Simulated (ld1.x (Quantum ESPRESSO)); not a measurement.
# Platinum: generating and testing a TM potential, part 2 of 2

Aim: build the potential from the settings below, then test how well it stands in for the atom: other configurations, scattering, ghost states and the plane-wave cutoff that it needs.

ld1.x (Quantum ESPRESSO) 7.5; LDA (PW92), scalar-relativistic. The steps go on from the part before.

**3. Transferability test**

Contents of Pt.test.in:

```
 &input
   title='Pt', zed=78., rel=1, dft='PW', iswitch=2,
   config='[Xe] 4f14 5d9 6s1 6p0'
 /
 &test
   file_pseudo='Pt.UPF', nconf=10,
   configts(1)='5s2 5p6 5d9 6s1 6p0',
   configts(2)='5s2 5p6 5d9 6s0 6p0',
   configts(3)='5s2 5p6 5d8 6s0 6p0',
   configts(4)='5s2 5p6 5d7 6s0 6p0',
   configts(5)='5s2 5p6 5d9 6s0.5 6p0',
   configts(6)='5s2 5p6 5d8 6s2 6p0',
   configts(7)='5s2 5p6 5d8 6s1 6p1',
   configts(8)='5s2 5p6 5d8 6s1 6p0',
   configts(9)='5s2 5p6 5d9 6s1 6p0', lsdts(9)=1,
   configts(10)='5s2 5p6 5d9 6s0 6p0', lsdts(10)=1
 /
```

The run is started by

```sh
ld1.x < Pt.test.in > Pt.test.out
```

Pt.test.out, the pseudopotential blocks:

```text
     ---------------------- Testing the pseudopotential ----------------------

     Pt
     scalar relativistic calculation

     atomic number is 78.00   valence charge is 18.00
     dft =PW   lsd =0 sic =0 latt =0  beta=0.20 tr2=1.0E-14
     mesh =1277 r(mesh) =  98.81913 xmin = -7.00 dx = 0.01250

     n l     nl             e AE (Ry)        e PS (Ry)    De AE-PS (Ry)
     1 0     5S   1( 2.00)       -7.51170       -7.51171        0.00001
     2 1     5P   1( 6.00)       -4.13695       -4.13704        0.00009
     3 2     5D   1( 9.00)       -0.46858       -0.46858        0.00000
     2 0     6S   1( 1.00)       -0.43818       -0.50943        0.07126  !
     3 1     6P   1( 0.00)       -0.07033       -0.07232        0.00199

     eps = 9.6E-15  iter = 18

     Etot =  -36806.472163 Ry,  -18403.236082 Ha, -500777.565191 eV
     Etotps =  -380.469610 Ry,    -190.234805 Ha,   -5176.552758 eV

     Ekin =      75.532052 Ry,      37.766026 Ha,    1027.665919 eV
     Encl =    -497.963422 Ry,    -248.981711 Ha,   -6775.137505 eV
     Ehrt =     203.627128 Ry,     101.813564 Ha,    2770.488218 eV
     Ecxc =    -168.062268 Ry,     -84.031134 Ha,   -2286.603641 eV
     (Ecc =    -137.247671 Ry,     -68.623835 Ha,   -1867.349690 eV)
     Epseu=       6.396899 Ry,       3.198450 Ha,      87.034250 eV

     ---------------------- End of pseudopotential test ----------------------

     ---------------------- Testing the pseudopotential ----------------------

     Pt
     [...]
     n l     nl             e AE (Ry)        e PS (Ry)    De AE-PS (Ry)
     1 0     5S   1( 2.00)       -8.12152       -8.17182        0.05030  !
     2 1     5P   1( 6.00)       -4.74985       -4.79396        0.04412  !
     3 2     5D   1( 9.00)       -1.07258       -1.10883        0.03626  !
     2 0     6S   1( 0.00)       -0.97401       -1.09162        0.11761  !
     3 1     6P   1( 0.00)       -0.50209       -0.53632        0.03423  !

     eps = 6.2E-15  iter = 21

     Etot =  -36805.771211 Ry,  -18402.885606 Ha, -500768.028256 eV
     Etotps =  -379.674764 Ry,    -189.837382 Ha,   -5165.738326 eV
     dEtot_ae =       0.700952 Ry
     dEtot_ps =       0.794846 Ry,   Delta E=      -0.093894 Ry

     [...]
     ---------------------- End of pseudopotential test ----------------------

     ---------------------- Testing the pseudopotential ----------------------

     Pt
     [...]
     n l     nl             e AE (Ry)        e PS (Ry)    De AE-PS (Ry)
     1 0     5S   1( 2.00)       -9.05531       -9.11548        0.06016  !
     2 1     5P   1( 6.00)       -5.67112       -5.72480        0.05368  !
     3 2     5D   1( 8.00)       -1.92381       -1.96974        0.04593  !
     2 0     6S   1( 0.00)       -1.65605       -1.81402        0.15797  !
     3 1     6P   1( 0.00)       -1.06928       -1.12381        0.05453  !

     eps = 4.3E-15  iter = 20

     Etot =  -36804.282165 Ry,  -18402.141082 Ha, -500747.768744 eV
     Etotps =  -378.144146 Ry,    -189.072073 Ha,   -5144.913207 eV
     dEtot_ae =       2.189999 Ry
     dEtot_ps =       2.325464 Ry,   Delta E=      -0.135466 Ry

     [...]
     ---------------------- End of pseudopotential test ----------------------

     ---------------------- Testing the pseudopotential ----------------------

     Pt
     [...]
     n l     nl             e AE (Ry)        e PS (Ry)    De AE-PS (Ry)
     1 0     5S   1( 2.00)      -10.10262      -10.16982        0.06720  !
     2 1     5P   1( 6.00)       -6.69951       -6.75988        0.06037  !
     3 2     5D   1( 7.00)       -2.87115       -2.92422        0.05306  !
     2 0     6S   1( 0.00)       -2.40826       -2.61070        0.20244  !
     3 1     6P   1( 0.00)       -1.71544       -1.78902        0.07359  !

     eps = 8.0E-15  iter = 28

     Etot =  -36801.892392 Ry,  -18400.946196 Ha, -500715.254227 eV
     Etotps =  -375.704206 Ry,    -187.852103 Ha,   -5111.716138 eV
     dEtot_ae =       4.579771 Ry
     dEtot_ps =       4.765404 Ry,   Delta E=      -0.185632 Ry

     [...]
     ---------------------- End of pseudopotential test ----------------------

     ---------------------- Testing the pseudopotential ----------------------

     Pt
     [...]
     n l     nl             e AE (Ry)        e PS (Ry)    De AE-PS (Ry)
     1 0     5S   1( 2.00)       -7.80551       -7.82946        0.02395  !
     2 1     5P   1( 6.00)       -4.43239       -4.45365        0.02126  !
     3 2     5D   1( 9.00)       -0.76066       -0.77824        0.01758  !
     2 0     6S   1( 0.50)       -0.69877       -0.79202        0.09326  !
     3 1     6P   1( 0.00)       -0.27584       -0.29212        0.01628  !

     eps = 5.5E-15  iter = 20

     Etot =  -36806.188723 Ry,  -18403.094361 Ha, -500773.708792 eV
     Etotps =  -380.145016 Ry,    -190.072508 Ha,   -5172.136432 eV
     dEtot_ae =       0.283440 Ry
     dEtot_ps =       0.324594 Ry,   Delta E=      -0.041154 Ry

     [...]
     ---------------------- End of pseudopotential test ----------------------

     ---------------------- Testing the pseudopotential ----------------------

     Pt
     [...]
     n l     nl             e AE (Ry)        e PS (Ry)    De AE-PS (Ry)
     1 0     5S   1( 2.00)       -7.70988       -7.66833       -0.04154  !
     2 1     5P   1( 6.00)       -4.32381       -4.28962       -0.03419  !
     3 2     5D   1( 8.00)       -0.60667       -0.58117       -0.02550  !
     2 0     6S   1( 2.00)       -0.49797       -0.56159        0.06362  !
     3 1     6P   1( 0.00)       -0.09519       -0.08924       -0.00594  !

     eps = 1.0E-15  iter = 17

     Etot =  -36806.403314 Ry,  -18403.201657 Ha, -500776.628451 eV
     Etotps =  -380.480866 Ry,    -190.240433 Ha,   -5176.705902 eV
     dEtot_ae =       0.068849 Ry
     dEtot_ps =      -0.011256 Ry,   Delta E=       0.080105 Ry

     [...]
     ---------------------- End of pseudopotential test ----------------------

     ---------------------- Testing the pseudopotential ----------------------

     Pt
     [...]
     n l     nl             e AE (Ry)        e PS (Ry)    De AE-PS (Ry)
     1 0     5S   1( 2.00)       -7.85617       -7.84738       -0.00879  !
     2 1     5P   1( 6.00)       -4.47060       -4.46381       -0.00679  !
     3 2     5D   1( 8.00)       -0.74483       -0.73999       -0.00483
     2 0     6S   1( 1.00)       -0.59992       -0.68381        0.08389  !
     3 1     6P   1( 1.00)       -0.16827       -0.16660       -0.00167

     eps = 7.2E-15  iter = 17

     Etot =  -36805.987018 Ry,  -18402.993509 Ha, -500770.964459 eV
     Etotps =  -379.986619 Ry,    -189.993310 Ha,   -5169.981335 eV
     dEtot_ae =       0.485145 Ry
     dEtot_ps =       0.482991 Ry,   Delta E=       0.002154 Ry

     [...]
     ---------------------- End of pseudopotential test ----------------------

     ---------------------- Testing the pseudopotential ----------------------

     Pt
     [...]
     n l     nl             e AE (Ry)        e PS (Ry)    De AE-PS (Ry)
     1 0     5S   1( 2.00)       -8.34482       -8.34923        0.00441
     2 1     5P   1( 6.00)       -4.96030       -4.96652        0.00622  !
     3 2     5D   1( 8.00)       -1.23189       -1.23965        0.00776  !
     2 0     6S   1( 1.00)       -1.05291       -1.15872        0.10581  !
     3 1     6P   1( 0.00)       -0.55247       -0.57028        0.01782  !

     eps = 5.0E-15  iter = 14

     Etot =  -36805.633085 Ry,  -18402.816543 Ha, -500766.148954 eV
     Etotps =  -379.626191 Ry,    -189.813096 Ha,   -5165.077457 eV
     dEtot_ae =       0.839078 Ry
     dEtot_ps =       0.843419 Ry,   Delta E=      -0.004341 Ry

     [...]
     ---------------------- End of pseudopotential test ----------------------

     ---------------------- Testing the pseudopotential ----------------------

     Pt
     [...]
     n l     nl             e AE (Ry)        e PS (Ry)    De AE-PS (Ry)
     1 0     5S   1( 1.00)       -7.52364       -7.52527        0.00164
     2 1     5P   1( 3.00)       -4.15283       -4.15501        0.00219
     3 2     5D   1( 5.00)       -0.49253       -0.49352        0.00098
     2 0     6S   1( 1.00)       -0.46415       -0.53386        0.06971  !
     3 1     6P   1( 0.00)       -0.08484       -0.08451       -0.00033
     1 0     5S   2( 1.00)       -7.49109       -7.49106       -0.00003
     2 1     5P   2( 3.00)       -4.11221       -4.11188       -0.00034
     3 2     5D   2( 4.00)       -0.43498       -0.43600        0.00102
     2 0     6S   2( 0.00)       -0.40234       -0.47788        0.07554  !
     3 1     6P   2( 0.00)       -0.04968       -0.05683        0.00715  !

     eps = 9.4E-15  iter = 20

     Etot =  -36806.501838 Ry,  -18403.250919 Ha, -500777.968942 eV
     Etotps =  -380.497917 Ry,    -190.248958 Ha,   -5176.937892 eV
     dEtot_ae =      -0.029675 Ry
     dEtot_ps =      -0.028307 Ry,   Delta E=      -0.001368 Ry

     [...]
     ---------------------- End of pseudopotential test ----------------------

     ---------------------- Testing the pseudopotential ----------------------

     Pt
     [...]
     n l     nl             e AE (Ry)        e PS (Ry)    De AE-PS (Ry)
     1 0     5S   1( 1.00)       -8.13624       -8.18668        0.05044  !
     2 1     5P   1( 3.00)       -4.76768       -4.81224        0.04456  !
     3 2     5D   1( 5.00)       -1.09151       -1.12753        0.03601  !
     2 0     6S   1( 0.00)       -0.98527       -1.10271        0.11744  !
     3 1     6P   1( 0.00)       -0.50803       -0.54154        0.03351  !
     1 0     5S   2( 1.00)       -8.10489       -8.15499        0.05010  !
     2 1     5P   2( 3.00)       -4.73002       -4.77365        0.04363  !
     3 2     5D   2( 4.00)       -1.05182       -1.08836        0.03654  !
     2 0     6S   2( 0.00)       -0.96170       -1.07949        0.11779  !
     3 1     6P   2( 0.00)       -0.49558       -0.53066        0.03509  !

     eps = 4.8E-16  iter = 19

     Etot =  -36805.781130 Ry,  -18402.890565 Ha, -500768.163209 eV
     Etotps =  -379.684552 Ry,    -189.842276 Ha,   -5165.871494 eV
     dEtot_ae =       0.691033 Ry
     dEtot_ps =       0.785058 Ry,   Delta E=      -0.094025 Ry

     [...]
     ---------------------- End of pseudopotential test ----------------------
```

The tests as a table, with energies relative to 5s2 5p6 5d9 6s1 6p0. Spin-polarised rows fill open shells by Hund's rule and count from the unpolarised reference. The frozen-core shift comes from a second all-electron run, not shown, with the core orbitals held at their reference shape; it is that run's ΔE less the relaxed one.

```csv
valence configuration,charge,ΔE all-electron (eV),error AE − PS (meV),frozen-core shift (meV)
5s2 5p6 5d9 6s0 6p0,+1,9.537,-1277,+3.8
5s2 5p6 5d8 6s0 6p0,+2,29.796,-1843,+4.0
5s2 5p6 5d7 6s0 6p0,+3,62.311,-2526,+13
5s2 5p6 5d9 6s0.5 6p0,+0.5,3.856,-560,+1.5
5s2 5p6 5d8 6s2 6p0,0,0.937,+1090,-4.9
5s2 5p6 5d8 6s1 6p1,0,6.601,+29,-3.6
5s2 5p6 5d8 6s1 6p0,+1,11.416,-59,-1.7
5s2 5p6 5d9 6s1 6p0 (spin-polarised),0,-0.404,-19,+0.3
5s2 5p6 5d9 6s0 6p0 (spin-polarised),+1,9.402,-1279,+4.3
```

**4. Logarithmic derivatives**

Taken from the files of the generation run. The phase is arctan(r·u′/u) with u = r·R, unwrapped, with energies in Ry. A pole is an energy at which the radial function vanishes at the test radius. The pseudo phase is shifted by a multiple of π to meet the all-electron one at the reference energy. Levels narrower than the energy grid can be missing from the poles. The last column is the largest difference on the grid between −1 and +1 Ry.

| channel | radius (bohr) | reference (Ry) | poles AE | poles PS | window around the reference with phases within 0.05 rad (Ry) | largest difference near zero (rad) |
| --- | --- | --- | --- | --- | --- | --- |
| s | 2.14 | -7.51 | -7.45, 4.40 | -7.45, 3.10 | below -1.5 | 0.438 |
| p | 2.14 | -4.14 | -3.92 | -3.92 | below 1.0 | 0.033 |
| d | 2.14 | -0.47 | 0.54 | 0.54 | below 4.8 | 0.001 |

Phases (rad) along the scan:

```tsv
E (Ry)	s AE	s PS	p AE	p PS
-10.00	1.404	1.404	1.411	1.411
-9.52	1.397	1.397	1.406	1.406
-9.04	1.388	1.388	1.401	1.401
-8.56	1.375	1.375	1.395	1.395
-8.08	1.347	1.347	1.387	1.387
-7.60	0.707	0.704	1.379	1.379
-7.12	-1.712	-1.712	1.369	1.369
-6.64	-1.747	-1.747	1.357	1.357
-6.16	-1.764	-1.765	1.340	1.340
-5.68	-1.780	-1.780	1.316	1.316
-5.20	-1.795	-1.796	1.272	1.272
-4.72	-1.811	-1.813	1.145	1.144
-4.24	-1.831	-1.833	-0.909	-0.910
-3.76	-1.854	-1.858	-1.638	-1.638
-3.28	-1.883	-1.889	-1.726	-1.727
-2.80	-1.920	-1.929	-1.771	-1.771
-2.32	-1.970	-1.987	-1.806	-1.807
-1.84	-2.043	-2.074	-1.840	-1.842
-1.36	-2.157	-2.221	-1.879	-1.881
-0.88	-2.354	-2.504	-1.927	-1.931
-0.40	-2.730	-3.079	-1.992	-1.998
0.08	-3.357	-3.795	-2.086	-2.097
0.56	-3.924	-4.211	-2.236	-2.258
1.04	-4.236	-4.416	-2.502	-2.551
1.52	-4.403	-4.531	-2.982	-3.080
2.00	-4.504	-4.606	-3.600	-3.703
2.48	-4.571	-4.659	-4.036	-4.103
2.96	-4.619	-4.702	-4.273	-4.317
3.44	-4.656	-4.737	-4.409	-4.441
3.92	-4.687	-4.770	-4.496	-4.521
4.40	-4.712	-4.803	-4.555	-4.577
4.88	-4.735	-4.838	-4.599	-4.619
```

**5. Plane-wave convergence, by spherical Bessel functions**

This step uses the generator's waves and projectors in a separate script. Basis: spherical Bessel functions vanishing at 20 bohr, q² up to the cutoff; potential fixed at the reference.

All-electron valence levels (Ry): 5p -4.1369, 6p -0.0703, 5d -0.4686, 5s -7.5117, 6s -0.4382. The lowest levels of each channel (Ry) by cutoff; the last column sums, over occupied levels, occupation times the distance from the level at 400 Ry. A positive value at high cutoff is not a bound level.

```tsv
cutoff (Ry)	p #1	p #2	d #1	s #1	s #2	f #1	Σ f·Δε (mRy)
8	-2.8047	-0.0204	0.0297	-6.9418	-0.3988	0.1151	13728.8
21	-3.9239	-0.0648	-0.3774	-7.1641	-0.4747	0.1151	2828.9
45	-4.0529	-0.0688	-0.4683	-7.4844	-0.5048	0.1151	565.8
90	-4.1299	-0.0720	-0.4686	-7.5088	-0.5086	0.1151	49.0
140	-4.1361	-0.0722	-0.4686	-7.5111	-0.5094	0.1151	6.4
160	-4.1367	-0.0723	-0.4686	-7.5115	-0.5094	0.1151	1.9
230	-4.1369	-0.0723	-0.4686	-7.5117	-0.5094	0.1151	0.4
300	-4.1370	-0.0723	-0.4686	-7.5117	-0.5094	0.1151	0.1
400	-4.1370	-0.0723	-0.4686	-7.5117	-0.5094	0.1151	0.0
```

The sum stays within 10 mRy from 140 Ry and within 1 mRy from 230 Ry. The sum leaves out empty levels, which can need more. Ghost test: no level below the all-electron spectrum of its channel (p, d, s, f tested).

**6. Outcome**

The summary covers parts 1 to 2.

```
                                                quantity                               value
               cutoffs for 10 and 1 mRy, occupied levels                   140 Ry and 230 Ry
                                            bound ghosts                          none found
                       largest miss of a reference level                        970 meV (6s)
         largest test error (AE − PS), unpolarised tests  -2526 meV, for 5s2 5p6 5d7 6s0 6p0
largest phase difference near zero energy, channels read                           0.438 rad
```

Already in the reference configuration the 6s level is off by 970 meV; it has no partial wave or projector of its own. By total energies transferability is poor: the largest error is 2526 meV on 62.3 eV, for 5s2 5p6 5d7 6s0 6p0. That test lies far up in energy; among those under 40 eV, nearer to bonding, the largest error is 1843 meV. Freezing the core alone would shift it much less, so the error comes from the pseudisation. By its cutoff, 140 Ry for the looser tolerance, it is very hard. The slowest occupied level is 5p: taken alone it needs 140 Ry to come within 1 mRy, against 110 Ry for 5s. No bound ghost shows below the valence levels. Of the channels read, s scatters worst near zero energy, by up to 0.44 rad. 

The calculation behind this took 7.3 s of wall time on one thread (processor not recorded).
